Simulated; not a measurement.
# TbI3: the cost of one run

Method: DFT PBE, scalar-relativistic, plane waves, PAW; 4f electrons in the core of a trivalent norm-conserving potential.

## Step 1: The structure to begin with

Symmetry: I4/mmm, No. 139, tetragonal system. Conventional cell: a = 5.209 Å, b = 5.209 Å, c = 10.371 Å, α = 90.00°, β = 90.00°, γ = 90.00°. Tb (site symmetry 4/mmm) has 12 I at 3.67 to 3.68 Å in its first shell of neighbours. I (site symmetry -4m2) is surrounded by 4 Tb at 3.67 Å and 8 I at 3.67 to 3.68 Å. I (site symmetry 4/mmm) has 8 I at 3.67 Å and 4 Tb at 3.68 Å in its first shell of neighbours.

Coordinates:

```cif
data_structure
_symmetry_space_group_name_H-M 'I4/mmm'
_symmetry_Int_Tables_number 139
_cell_length_a 5.2087
_cell_length_b 5.2087
_cell_length_c 10.3707
_cell_angle_alpha 90.000
_cell_angle_beta 90.000
_cell_angle_gamma 90.000
_cell_volume 281.36
loop_
_atom_site_label
_atom_site_type_symbol
_atom_site_symmetry_multiplicity
_atom_site_Wyckoff_symbol
_atom_site_fract_x
_atom_site_fract_y
_atom_site_fract_z
_atom_site_occupancy
Tb1 Tb 2 a 0.00000 0.00000 0.00000 1
I1 I 4 d 0.00000 0.50000 0.25000 1
I2 I 2 b 0.50000 0.50000 0.00000 1
```

The cell is invented: species swapped into a database cell of Cu3Si (I4/mmm, No. 139), with Tb on the Si sites and I on the Cu sites. Its size is a rough estimate.

## Step 2: Probe: one point on a coarse mesh

File input.yaml:

```yaml
crystal:
  lattice:
    - [-2.60433725, 2.60433725, 5.18537458]
    - [2.60433725, -2.60433725, 5.18537458]
    - [2.60433725, 2.60433725, -5.18537458]
  atoms:
    - { symbol: Tb, position: [0.0, 0.0, 0.0] }
    - { symbol: I, position: [0.75, 0.25, 0.5] }
    - { symbol: I, position: [0.25, 0.75, 0.5] }
    - { symbol: I, position: [0.5, 0.5, 0.0] }
basis:
  ecutwfc: 690
kpoints:
  mp_grid: { grid: [6, 6, 6] }
hamiltonian:
  xc: pbe
  pseudopotentials:
    kind: paw
    paw: { Tb: "pseudopotentials/pbe/nc/lanthanide_3plus/Tb.nc.paw" }
scf:
  occupations: { method: gaussian, width: 0.1 }
  lower_state_search: "off"
output:
  forces: true
  stress: true
  eigenvalues: true
```

On the command line:

```sh
$ dft run input.yaml --threads 1 --pin off --max-ram 2560MiB --backend cpu --events-out ev --progress --plain --runs-dir out
```

**Question.** How long does this run take on 1 thread of Arm Neoverse V1, shared host, and how much memory does it need?

About 18 s, with a peak of 0.6 GiB.
